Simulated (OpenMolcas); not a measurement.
# CH4BFO2 (SMILES COB(O)F), step by step, part 2 of 3

OpenMolcas 26.06. Earlier steps stand in the parts before.

## Step 5: An energy scan at SC-NEVPT2(2,2)/ANO-RCC-VDZP (DKH2, RICD fitting, pt2 variant SC-NEVPT2) (run 4)

The input, step4.inp:

```
* CH4BFO2 NEVPT2
>>> COPY $CurrDir/step2.RasOrb $Project.RasOrb
>>> ForEach K in (1, 2, 3, 4, 5, 6, 7, 8, 9)
&GATEWAY
Coord = $CurrDir/point$K.xyz
Basis = ANO-RCC-VDZP
Group = NoSym
RICD
&SEWARD
&RASSCF
FileOrb = $Project.RasOrb
Spin = 1
Nactel = 2 0 0
Inactive = 19
Ras2 = 2
OrbListing = Nothing
OrbAppear = Compact
&CASPT2
SC-NEVPT2
Frozen = 5
>>> EndDo
```

Launch:

```sh
$ export MOLCAS_MEM=1860
$ pymolcas step4.inp > step4.log
```

Log:

```text
--- Start Module: gateway ---

                                              &GATEWAY

                       available to each process: 1.9 GB of memory, 1 thread

++    Symmetry information:
      ---------------------

                    Character Table for C1

                             E
                    a        1  x, y, xy, Rz, z, xz, Ry, yz, Rx, I
--

++    Basis set information:
      ----------------------

      Basis set label: C.ANO-RCC...3S2P1D.

      Electronic valence basis set:
      ------------------
      Associated Effective Charge   6.000000 au
      Associated Actual Charge      6.000000 au
      Nuclear Model: Point charge

      Shell  nPrim  nBasis  Cartesian Spherical Contaminant
         s      14       3        X
         p       9       2        X
         d       4       1                 X

      Basis set label: O.ANO-RCC...3S2P1D.

      Electronic valence basis set:
      ------------------
      Associated Effective Charge   8.000000 au
      Associated Actual Charge      8.000000 au
      Nuclear Model: Point charge

      Shell  nPrim  nBasis  Cartesian Spherical Contaminant
         s      14       3        X
         p       9       2        X
         d       4       1                 X

      Basis set label: B.ANO-RCC...3S2P1D.

      Electronic valence basis set:
      ------------------
      Associated Effective Charge   5.000000 au
      Associated Actual Charge      5.000000 au
      Nuclear Model: Point charge

      Shell  nPrim  nBasis  Cartesian Spherical Contaminant
         s      14       3        X
         p       9       2        X
         d       5       1                 X

      Basis set label: O.ANO-RCC...3S2P1D.

      Electronic valence basis set:
      ------------------
      Associated Effective Charge   8.000000 au
      Associated Actual Charge      8.000000 au
      Nuclear Model: Point charge

      Shell  nPrim  nBasis  Cartesian Spherical Contaminant
         s      14       3        X
         p       9       2        X
         d       4       1                 X

      Basis set label: F.ANO-RCC...3S2P1D.

      Electronic valence basis set:
      ------------------
      Associated Effective Charge   9.000000 au
      Associated Actual Charge      9.000000 au
      Nuclear Model: Point charge

      Shell  nPrim  nBasis  Cartesian Spherical Contaminant
         s      14       3        X
         p       9       2        X
         d       4       1                 X

      Basis set label: H.ANO-RCC...2S1P.

      Electronic valence basis set:
      ------------------
      Associated Effective Charge   1.000000 au
      Associated Actual Charge      1.000000 au
      Nuclear Model: Point charge

      Shell  nPrim  nBasis  Cartesian Spherical Contaminant
         s       8       2        X
         p       4       1        X
--

++    Molecular structure info:
      -------------------------

                    ************************************************
                    **** Cartesian Coordinates / bohr, angstrom ****
                    ************************************************

     Center  Label                x              y              z                     x              y              z
        1      C1              -1.126863       0.841864      -1.926850             -0.596310       0.445495      -1.019645
        2      O2              -0.820160       1.216596       0.700814             -0.434010       0.643795       0.370855
        3      B3               0.705605      -0.247375       2.108471              0.373390      -0.130905       1.115755
[... 5 lines of this table left out ...]
        9      H9               2.962524      -2.967059       2.237436              1.567700      -1.570100       1.184000

                    ***************************************
                    *    InterNuclear Distances / bohr    *
                    ***************************************

               1 C1            2 O2            3 B3            4 O4            5 F5            6 H6
    1 C1       0.000000
    2 O2       2.671911        0.000000
    3 B3       4.563792        2.540210        0.000000
    4 O4       5.353988        4.486040        2.572436        0.000000
[... 4 lines of this table left out ...]
    9 H9       6.969379        5.845757        3.536523        1.630833        4.512334        8.328154

               7 H7            8 H8            9 H9
    7 H7       0.000000
    8 H8       3.365660        0.000000
    9 H9       6.102027        8.353512        0.000000

                    *******************************************
                    *    InterNuclear Distances / angstrom    *
                    *******************************************

               1 C1            2 O2            3 B3            4 O4            5 F5            6 H6
    1 C1       0.000000
    2 O2       1.413915        0.000000
    3 B3       2.415054        1.344221        0.000000
    4 O4       2.833208        2.373910        1.361274        0.000000
[... 4 lines of this table left out ...]
    9 H9       3.688037        3.093441        1.871448        0.863000        2.387824        4.407069

               7 H7            8 H8            9 H9
    7 H7       0.000000
    8 H8       1.781030        0.000000
    9 H9       3.229053        4.420488        0.000000

[... 161 lines left out ...]
                                         RASSCF iterations: Energy and convergence statistics
[... 22 lines left out ...]
      conf/sym  11     Coeff  Weight
[... 24 lines left out ...]
      Final state energy(ies):
[... 84 lines left out ...]
      Spin density orbitals for root   1 are written to the SPDORB.1 file
[... 93 lines left out ...]
      Reference energy:        -314.5569146555
[... 16 lines left out ...]
      Total energy:            -315.3316214853
[... 340 lines left out ...]
      Convergence after 13 iterations
[... 16 lines left out ...]
      Natural orbitals and occupation numbers for root  1
[... 23 lines left out ...]
::    RASSCF root number  1 Total energy:   -314.56924079
[... 93 lines left out ...]
 ###    WARNING: User changed nr of frozen orbitals.                         ###
[... 84 lines left out ...]
      Total energy:            -315.3460800538
[... 15 lines left out ...]
      Reference weight:           0.82347
[... 346 lines left out ...]
      Note: transformation to natural orbitals
[... 12 lines left out ...]
      *                                                    Final results                                                     *
[... 20 lines left out ...]
      Von Neumann Entropy (Root   1) =  0.10132
[... 138 lines left out ...]
      Imaginary shift                            0.00
[... 40 lines left out ...]
      Reference weight:           0.82203
[... 27 lines left out ...]
::    SC-NEVPT2 Root  1     Total energy:   -315.34086247
[... 335 lines left out ...]
      printout of CI-coefficients larger than  0.05 for root  1
[... 12 lines left out ...]
++    Final optimization conditions:
[... 46 lines left out ...]
      Dipole Moment (debye):
[... 127 lines left out ...]
 Compute H0 matrices for state    1
[... 29 lines left out ...]
  FINAL SC-NEVPT2 RESULT:
[... 266 lines left out ...]
      Nuclear repulsion energy =  172.25979248
[... 90 lines left out ...]
      energy=    -314.496831
[... 15 lines left out ...]
      RASSCF energy for state  1                   -314.49683128
[... 93 lines left out ...]
      Natural orbitals for root   1 are written to the RASORB.1 file
[... 92 lines left out ...]
  FINAL PC-NEVPT2 RESULT:
[... 15 lines left out ...]
      Reference energy:        -314.4968312839
[... 330 lines left out ...]
                                         RASSCF iterations: Energy and convergence statistics
[... 22 lines left out ...]
      conf/sym  11     Coeff  Weight
[... 24 lines left out ...]
      Final state energy(ies):
[... 84 lines left out ...]
      Spin density orbitals for root   1 are written to the SPDORB.1 file
[... 93 lines left out ...]
      Reference energy:        -314.4540263603
[... 16 lines left out ...]
      Total energy:            -315.2231671741
[... 337 lines left out ...]
      Convergence after 13 iterations
[... 16 lines left out ...]
      Natural orbitals and occupation numbers for root  1
[... 23 lines left out ...]
::    RASSCF root number  1 Total energy:   -314.42259730
[... 93 lines left out ...]
 ###    WARNING: User changed nr of frozen orbitals.                         ###
[... 84 lines left out ...]
      Total energy:            -315.1817131684
[... 15 lines left out ...]
      Reference weight:           0.82489
[... 343 lines left out ...]
      Note: transformation to natural orbitals
[... 12 lines left out ...]
      *                                                    Final results                                                     *
[... 20 lines left out ...]
      Von Neumann Entropy (Root   1) =  0.89980
[... 138 lines left out ...]
      Imaginary shift                            0.00
[... 40 lines left out ...]
      Reference weight:           0.82742
[... 27 lines left out ...]
::    SC-NEVPT2 Root  1     Total energy:   -315.15688597
[... 332 lines left out ...]
      printout of CI-coefficients larger than  0.05 for root  1
[... 12 lines left out ...]
++    Final optimization conditions:
[... 46 lines left out ...]
      Dipole Moment (debye):
[... 11 lines left out ...]
      LoProp population analysis for root number:  1
      -----------------------------------------------

++    LoProp analysis:
      ----------------

++    Static properties:
      ------------------

      LoProp Charges per center

                   C1       O2       B3       O4       F5       H6       H7       H8       H9
      Nuclear      6.0000   8.0000   5.0000   8.0000   9.0000   1.0000   1.0000   1.0000   1.0000
      Electronic  -6.0333  -8.4528  -4.2089  -8.2618  -9.3558  -0.8931  -0.9081  -0.8927  -0.9936

      Total       -0.0333  -0.4528   0.7911  -0.2618  -0.3558   0.1069   0.0919   0.1073   0.0064
--

      Natural Bond Order analysis for root number:  1

++    Natural Bond Order analysis
      ---------------------------
      Based on LoProp computed density
      -------------------------------------------------------------------------------------
      Atom A       Atom B       Bond Order
      -------------------------------------------------------------------------------------
      NBO located      0.997 non-bonded electrons on atom C1
      NBO located      0.999 non-bonded electrons on atom O2
      NBO located      0.990 non-bonded electrons on atom B3
      NBO located      0.999 non-bonded electrons on atom O4
      NBO located      0.999 non-bonded electrons on atom F5
      NBO located      1.011 non-bonded electrons on atom F5
      NBO located      0.979 non-bonded electrons on atom F5
      The remaining   15.423 electrons are to be considered as diffuse
--

--

      Average orbitals are written to the RASORB file
      Natural orbitals for root   1 are written to the RASORB.1 file
      Spin density orbitals for root   1 are written to the SPDORB.1 file

--- Stop Module: rasscf /rc=_RC_ALL_IS_WELL_ ---
--- Module rasscf spent 1 second ---

--- Start Module: caspt2 ---

                                              &CASPT2

                       available to each process: 1.9 GB of memory, 1 thread

 ###############################################################################
 ###    WARNING: User changed nr of frozen orbitals.                         ###
 ###############################################################################

++    Wave function specifications:
      -----------------------------

      Number of closed shell electrons          28
      Number of electrons in active shells       2
      Max number of holes in RAS1 space          0
      Max number of electrons in RAS3 space      0
      Number of inactive orbitals               14
      Number of active orbitals                  2
      Number of secondary orbitals              69
      Spin quantum number                      0.0
      State symmetry                             1
      Number of CSFs                             3
      Number of CASSCF root(s) available         1
      NEVPT2 state passed to geometry opt.       1
      A file JOBMIX will be created
      This is a CASSCF or RASSCF reference function
--

++    Orbital specifications:
      -----------------------

      Symmetry species                           1
                                                 a
      Frozen orbitals                            5
      Inactive orbitals                         14
      Active orbitals                            2
      Secondary orbitals                        69
      Deleted orbitals                           0
      Number of basis functions                 90
--

++    NEVPT2 specifications:
      ----------------------

      Type of calculation                        SS-NEVPT2
      Internal contraction for energies          partially and strongly contracted
                                                 (PC-NEVPT2 and SC-NEVPT2)
      Denominator threshold for SC-NEVPT2        1.00E-09
      Fock operator                              state-specific
      0th-order Hamiltonian                      DYALL
      IPEA shift                                 0.00
      Real shift                                 0.00
      Imaginary shift                            0.00
      The input orbitals will be transformed to quasi-canonical
--

--------------------------------------------------------------------------------
 Estimated memory requirements:
  POLY3 :                   250070
  RHS:                      786050
  SIGMA :                   757150
  PRPCTL:                        0
 Available workspace:    232484308

++ NEVPT2 computation for group   1

********************************************************************************
 Multi-State initialization phase begins for group   1
--------------------------------------------------------------------------------
********************************************************************************
 Compute H0 matrices for state    1
--------------------------------------------------------------------------------
--------------------------------------------------------------------------------
 H0 matrices have been computed.

********************************************************************************
  NEVPT2 EQUATION SOLUTION
--------------------------------------------------------------------------------

  Total nr of NEVPT2 parameters:
   Before reduction:      645806
   After  reduction:      633967

 Variance of |WF0>:       3.2166843134
-----------------------------------------------------------------------------------------------------------------------------

  FINAL PC-NEVPT2 RESULT:

      Reference energy:        -314.4005151678
      E2 (Non-variational):      -0.7476750603
      E2 (Variational):          -0.7476750603
      Total energy:            -315.1481902280
      Residual norm:              0.0000000000
      Reference weight:           0.82845

      Contributions to the PC-NEVPT2 correlation energy
      Active & Virtual Only:         -0.0000925389
      One Inactive Excited:          -0.0505148208
      Two Inactive Excited:          -0.6970677006

  FINAL SC-NEVPT2 RESULT:

      Reference energy:        -314.4005151678
      E2 (Non-variational):      -0.7476266893
      E2 (Variational):          -0.7476266893
      Total energy:            -315.1481418571
      Residual norm:              0.0000000000
      Reference weight:           0.82852

      Contributions to the SC-NEVPT2 correlation energy
      Active & Virtual only:         -0.0000925621
      One Inactive Excited:          -0.0504670696
      Two Inactive Excited:          -0.6970670577

   (Skip denominator check etc. with SC-NEVPT2 wavefunction)

   (Skipping property calculation,
    use PROP keyword to activate)
--

  Total SC-NEVPT2 energies:
::    SC-NEVPT2 Root  1     Total energy:   -315.14814186

  A NEW JOBIPH FILE NAMED 'JOBMIX' IS PREPARED.
********************************************************************************
--- Stop Module: caspt2 /rc=_RC_ALL_IS_WELL_ ---

>>> END FOREACH

.##################.
.# Happy landing! #.
.##################.

    Timing: Wall=38.81 User=35.79 System=2.13
```

Wall time 39 s (1 thread of AMD EPYC 9R45 (Zen 5), shared host); peak memory 0.084 GiB.

The scan, from its lowest point:

```tsv
H9–O4 (Å)	energy (kJ/mol)
0.863	37.7
0.959	0.0
1.055	13.4
1.199	78.3
1.391	191.0
1.631	322.5
1.919	431.7
2.303	496.5
2.878	519.4
```

(Continued in part 3 of 3.)
